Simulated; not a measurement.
# YP (CsCl type): Wannier functions and tight-binding models

Aim: build maximally localised Wannier functions for YP (CsCl type) from several sets of trial orbitals, and check spreads and centres, and how well the models interpolate the bands. The runs, in order: PBE, anion s p, 6×6×6; PBE, anion s p, 4×4×4; PBE, anion p, 6×6×6; PBE, metal d and anion p, 6×6×6; PBE, metal d and anion p, disentangled, 6×6×6; PBE, metal d, 6×6×6; r2SCAN, anion s p, 6×6×6; r2SCAN, metal d and anion p, 6×6×6; r2SCAN, anion p, 6×6×6 (level, trial orbitals, Wannier mesh).

Program: an electronic-structure code. Level of theory: plane waves, PAW. These are calculated values, not measurements.

2 further runs of the same task are left out: 2 that didn't finish.

**1. The structure to begin with**

It takes space group Pm-3m (No. 221, cubic). Conventional cell: a = 3.476 Å, b = 3.476 Å, c = 3.476 Å, α = 90.00°, β = 90.00°, γ = 90.00°. Around Y (site symmetry m-3m) lie 8 P at 3.01 Å. P (site symmetry m-3m) is surrounded by 8 Y at 3.01 Å.

Structure file:

```cif
data_structure
_symmetry_space_group_name_H-M 'P 1'
_symmetry_Int_Tables_number 1
_cell_length_a 3.4761
_cell_length_b 3.4761
_cell_length_c 3.4761
_cell_angle_alpha 90.000
_cell_angle_beta 90.000
_cell_angle_gamma 90.000
_cell_volume 42.00
loop_
_atom_site_label
_atom_site_type_symbol
_atom_site_fract_x
_atom_site_fract_y
_atom_site_fract_z
_atom_site_occupancy
Y1 Y 0.00000 0.00000 0.00000 1
P1 P 0.50000 0.50000 0.50000 1
```

The cell was relaxed beforehand with r2SCAN; those runs aren't shown.

**2. PBE, anion s p, 6×6×6**

input.yaml

```yaml
crystal:
  lattice:
    - [3.4760620265, 0.0, 0.0]
    - [0.0, 3.4760620265, 0.0]
    - [0.0, 0.0, 3.4760620265]
  atoms:
    - { symbol: "Y", position: [0.0, 0.0, 0.0] }
    - { symbol: P, position: [0.5, 0.5, 0.5] }
kpoints:
  mp_grid: { grid: [6, 6, 6] }
  band_path:
    path:
      - [[0.0, 0.0, 0.0], [-9.50109080819e-88, 0.5, 2.308562977407e-36], [0.5, 0.5, -9.23425190963e-36], [0.0, 0.0, 0.0], [0.5, 0.5, 0.5], [-9.50109080819e-88, 0.5, 2.308562977407e-36]]
      - [[0.5, 0.5, 0.5], [0.5, 0.5, -9.23425190963e-36]]
    npoints: 10
hamiltonian:
  xc: pbe
scf:
  occupations: { method: fermi_dirac, width: 0.02 }
  n_extra_bands: 6
output:
  forces: false
  stress: false
  eigenvalues: true
  wannier:
    kmesh: [6, 6, 6]
    projections: [{ species: P, l: s, shell: 3 }, { species: P, l: p, shell: 3 }]
    minimise: true
    write_hr: true
    conv_tol: 1.0e-08
    max_iter: 3000
```

Launch:

```console
$ dft run input.yaml --threads 4 --pin off --max-ram 3686MiB --backend cpu --events-out ev --progress --plain --runs-dir out
```

The program printed, cut to the lines that bear on the results:

```text
Warning: RAYON_NUM_THREADS=4 ignored (pool sized by the plan → 4); use --threads N
scf.n_extra_bands = 6 over 8 filled bands (N_el = 16.0): the run solves 14 bands
[...]
Pseudopotentials: kind: paw
Pseudopotential: Y, paw, valence charge 11, recommended cutoff 420 eV (normal), Y.paw
Pseudopotential: P, paw, valence charge 5, recommended cutoff 420 eV (normal), P.paw
Functional definition: PBE
[...]
Crystal: 2 atoms, lattice volume = 42.001 Å³
Basis set: ecut = 420 eV, 799 PW (Γ)
Bands: 14, of which v1, the nominal top of the filled ones, is band 8 counted from 1 (7 counted from 0)
Symmetry: 48 space group operations
Space group: Pm-3m (ITA 221), of the structure as read, at distance tolerance 3.5e-5 Å
k-points: 20 of 216
[...]
the Wannier pass solved 23 of the 216 points of its mesh, and has the states at the others by symmetry: states obtained by the crystal's operations at points that were solved too leave a residual of 3.15e-13 eV (read by the count's bands and the next), within 4.76e-6 eV
SCF converged after 6 iterations
Free energy (F): -4606.549168 eV
[...]
E sigma→0 (E₀):  -4606.548754 eV
Entropy (-TS):   -0.000828 eV (-0.414 meV/atom)
Fermi energy:    11.216637 eV
[...]
--- Band table (eV; the first three rows and the last of 20) ---
  k-point 0: bands = ["-31.6850", "-11.5059", "-11.5059", "-11.5059", "-0.0376", "10.3022", "10.3022", "11.3333", "11.3333", "11.3333", "15.1177", "15.1177", "15.1177", "15.2892"]
[...]
Wannier search: line search 1 of at most 3000: gauge-dependent spread (as the search counts it) 2.7879601 Å², largest recent change 1.6e-1 Å² and fall left 3.1e-4 Å² against conv_tol 1.0e-8 Å², 0 stops escaped
```

It took 1.4 s on 4 threads of Arm Neoverse V1, shared host; peak memory 0.3 GiB.

wannier.win, as written (k points left out):

```
! dft wannier90 interface
! projections by site (counted from 0) and shell: 1 3S, 1 3P
! states of the run's bands (counted from 1): 5-5, combinations of 6-10
! their least projectability: 0.7362
num_bands = 4
num_wann  = 4
num_iter  = 2000
conv_tol = 1e-8
conv_window = 5
guiding_centres = true
write_hr = true

begin unit_cell_cart
Ang
  3.4760620265  0.0  0.0
  0.0  3.4760620265  0.0
  0.0  0.0  3.4760620265
end unit_cell_cart

begin atoms_frac
Y  0.0  0.0  0.0
P  0.5  0.5  0.5
end atoms_frac

mp_grid = 6 6 6
```

wannier.win names the bands that the functions span: 5, combinations of 6-10 (counted from 1; 8 are filled by count, though the bands overlap). Combinations are drawn from entangled bands, so such a model needn't follow any one band.

The head of wannier.spreads.toml:

```toml
omega_i_ang2 = 9.103695154698343
omega_d_ang2 = 0.0009903847430836228
omega_od_ang2 = 1.5580758257790372
omega_total_ang2 = 10.662761365220463
least_projectability = 0.7362442255182864
b_vectors_match_mmn = true
n_iter = 46
converged = true
rejected_fitted_steps = 0
```

The functions (centres in Å, on-site energies from the highest level of the last filled band):

```
n      x      y      z  spread (Å²)  on-site (eV)  nearest atoms  distance (Å)
1  1.375  1.375  1.374        2.604        -4.550             P2          0.63
2  1.630  1.630  2.329        2.686        -4.283             P2          0.61
3  2.329  1.630  1.630        2.686        -4.283             P2          0.61
4  1.630  2.329  1.630        2.686        -4.283             P2          0.61
```

The largest hoppings ⟨m, 0|H|n, R⟩, one of each Hermitian pair (signs follow the phases of the functions):

```
m  n      R  distance (Å)  t (eV)
1  2  0 0 0          1.02  -1.840
1  3  0 0 0          1.02  -1.840
1  4  0 0 0          1.02  -1.840
2  3  0 0 0          0.99  -1.713
2  4  0 0 0          0.99  -1.712
3  4  0 0 0          0.99  -1.712
2  1  0 0 1          2.55  -0.689
3  1  1 0 0          2.55  -0.688
4  1  0 1 0          2.55  -0.688
4  4  0 1 0          3.48   0.580
3  3  1 0 0          3.48   0.580
2  2  0 0 1          3.48   0.580
4  2  0 1 0          2.86  -0.327
3  2  1 0 0          2.86  -0.327
```

Interpolated bands at the corners of the path, eV from the highest level of the last filled band:

| point | e1 | e2 | e3 | e4 |
| --- | --- | --- | --- | --- |
| Γ | -11.37 | 0.00 | 0.00 | 0.00 |
| X | -9.75 | -5.48 | -1.14 | -1.14 |
| M | -9.63 | -3.21 | -3.21 | 0.99 |
| Γ | -11.37 | 0.00 | 0.00 | 0.00 |
| R | -8.25 | -4.44 | -4.44 | -4.44 |
| X | -9.75 | -5.48 | -1.14 | -1.14 |
| R | -8.25 | -4.44 | -4.44 | -4.44 |
| M | -9.63 | -3.21 | -3.21 | 0.99 |

Along the path each interpolated band stays within 0.02, 0.35, 0.58, 0.18 eV of the nearest computed level, from the lowest band up.

**3. PBE, anion s p, 4×4×4**

input.yaml, as its differences from that of step 2:

```diff
@@ -25,3 +25,3 @@
   wannier:
-    kmesh: [6, 6, 6]
+    kmesh: [4, 4, 4]
     projections: [{ species: P, l: s, shell: 3 }, { species: P, l: p, shell: 3 }]
@@ -31 +31,5 @@
     max_iter: 3000
+  write_density: true
+  write_potential: true
+  elf: true
+  volumetric_format: npy
```

Launch:

```console
$ dft run input.yaml --threads 4 --pin off --max-ram 3686MiB --backend cpu --events-out ev --progress --plain --runs-dir out
```

The program printed, cut to the lines that bear on the results:

```text
Warning: RAYON_NUM_THREADS=4 ignored (pool sized by the plan → 4); use --threads N
scf.n_extra_bands = 6 over 8 filled bands (N_el = 16.0): the run solves 14 bands
[...]
[... 4 set-up lines as earlier in the session ...]
[...]
Crystal: 2 atoms, lattice volume = 42.001 Å³
[...]
E sigma→0 (E₀):  -4606.548754 eV
Entropy (-TS):   -0.000828 eV (-0.414 meV/atom)
Fermi energy:    11.216637 eV
[...]
--- Band table (eV; the first three rows and the last of 20) ---
  k-point 0: bands = ["-31.6850", "-11.5059", "-11.5059", "-11.5059", "-0.0376", "10.3022", "10.3022", "11.3333", "11.3333", "11.3333", "15.1177", "15.1177", "15.1177", "15.2892"]
[...]
Wannier search: line search 1 of at most 3000: gauge-dependent spread (as the search counts it) 2.5975334 Å², largest recent change 7.6e-2 Å² and fall left 1.7e-4 Å² against conv_tol 1.0e-8 Å², 0 stops escaped
```

Run time: 1 s. Hardware: 4 threads of Arm Neoverse V1, shared host; peak memory 0.28 GiB.

wannier.win names the bands that the functions span: 5, combinations of 6-10 (counted from 1; 8 are filled by count, though the bands overlap). Combinations are drawn from entangled bands, so such a model needn't follow any one band.

The head of wannier.spreads.toml:

```toml
omega_i_ang2 = 7.837289763354228
omega_d_ang2 = 0.0011462866600025381
omega_od_ang2 = 1.4875930449897456
omega_total_ang2 = 9.326029095003976
least_projectability = 0.7469913468483503
b_vectors_match_mmn = true
n_iter = 44
converged = true
rejected_fitted_steps = 0
```

The functions (centres in Å, on-site energies from the highest level of the last filled band):

```csv
n,x,y,z,spread (Å²),on-site (eV),nearest atoms,distance (Å)
1,1.367,1.368,1.367,2.274,-4.575,P2,0.64
2,1.631,1.631,2.345,2.351,-4.252,P2,0.63
3,2.345,1.631,1.631,2.351,-4.252,P2,0.63
4,1.631,2.345,1.631,2.351,-4.252,P2,0.63
```

Along the path each interpolated band stays within 0.07, 0.61, 0.54, 0.43 eV of the nearest computed level, from the lowest band up.

**4. PBE, anion p, 6×6×6**

input.yaml, as its differences from that of step 3:

```diff
@@ -25,4 +25,4 @@
   wannier:
-    kmesh: [4, 4, 4]
-    projections: [{ species: P, l: s, shell: 3 }, { species: P, l: p, shell: 3 }]
+    kmesh: [6, 6, 6]
+    projections: [{ species: P, l: p, shell: 3 }]
     minimise: true
@@ -31,5 +31 @@
     max_iter: 3000
-  write_density: true
-  write_potential: true
-  elf: true
-  volumetric_format: npy
```

Launch:

```console
$ dft run input.yaml --threads 4 --pin off --max-ram 3686MiB --backend cpu --events-out ev --progress --plain --runs-dir out
```

The program printed, cut to the lines that bear on the results:

```text
Warning: RAYON_NUM_THREADS=4 ignored (pool sized by the plan → 4); use --threads N
scf.n_extra_bands = 6 over 8 filled bands (N_el = 16.0): the run solves 14 bands
[...]
[... 4 set-up lines as earlier in the session ...]
[...]
Crystal: 2 atoms, lattice volume = 42.001 Å³
[...]
E sigma→0 (E₀):  -4606.548754 eV
Entropy (-TS):   -0.000828 eV (-0.414 meV/atom)
Fermi energy:    11.216637 eV
[...]
--- Band table (eV; the first three rows and the last of 20) ---
  k-point 0: bands = ["-31.6850", "-11.5059", "-11.5059", "-11.5059", "-0.0376", "10.3022", "10.3022", "11.3333", "11.3333", "11.3333", "15.1177", "15.1177", "15.1177", "15.2892"]
[...]
Wannier search: line search 1 of at most 3000: gauge-dependent spread (as the search counts it) 0.1015771 Å², largest recent change 3.5e-3 Å² and fall left 7.8e-7 Å² against conv_tol 1.0e-8 Å², 0 stops escaped
```

Run time: 1.2 s. Hardware: 4 threads of Arm Neoverse V1, shared host; peak memory 0.29 GiB.

wannier.win names the bands that the functions span: combinations of 6-10 (counted from 1; 8 are filled by count, though the bands overlap). Combinations are drawn from entangled bands, so such a model needn't follow any one band.

The head of wannier.spreads.toml:

```toml
omega_i_ang2 = 10.49955574972531
omega_d_ang2 = 0.00000000000000000000000010107159726149407
omega_od_ang2 = 0.10157624731278574
omega_total_ang2 = 10.601131997038095
least_projectability = 0.6812270689265614
b_vectors_match_mmn = true
n_iter = 7
converged = true
rejected_fitted_steps = 0
```

The functions (centres in Å, on-site energies from the highest level of the last filled band):

| n | x | y | z | spread (Å²) | on-site (eV) | nearest atoms | distance (Å) |
| --- | --- | --- | --- | --- | --- | --- | --- |
| 1 | 1.738 | 1.738 | 1.738 | 3.534 | -2.531 | P2 | 0.00 |
| 2 | 1.738 | 1.738 | 1.738 | 3.534 | -2.531 | P2 | 0.00 |
| 3 | 1.738 | 1.738 | 1.738 | 3.534 | -2.531 | P2 | 0.00 |

The largest hoppings ⟨m, 0|H|n, R⟩, one of each Hermitian pair (signs follow the phases of the functions):

```
m  n      R  distance (Å)  t (eV)
1  1  0 0 1          3.48   0.892
3  3  0 1 0          3.48   0.892
2  2  1 0 0          3.48   0.892
3  3  0 0 1          3.48  -0.138
1  1  1 0 0          3.48  -0.138
1  1  0 1 0          3.48  -0.138
2  2  0 1 0          3.48  -0.138
2  2  0 0 1          3.48  -0.138
```

Interpolated bands at the corners of the path, eV from the highest level of the last filled band:

| point | e1 | e2 | e3 |
| --- | --- | --- | --- |
| Γ | 0.00 | 0.00 | 0.00 |
| X | -5.48 | -1.14 | -1.14 |
| M | -3.21 | -3.21 | 0.99 |
| Γ | 0.00 | 0.00 | 0.00 |
| R | -4.44 | -4.44 | -4.44 |
| X | -5.48 | -1.14 | -1.14 |
| R | -4.44 | -4.44 | -4.44 |
| M | -3.21 | -3.21 | 0.99 |

Along the path each interpolated band stays within 0.34, 0.57, 0.18 eV of the nearest computed level, from the lowest band up.

[end of part 1 of 3]
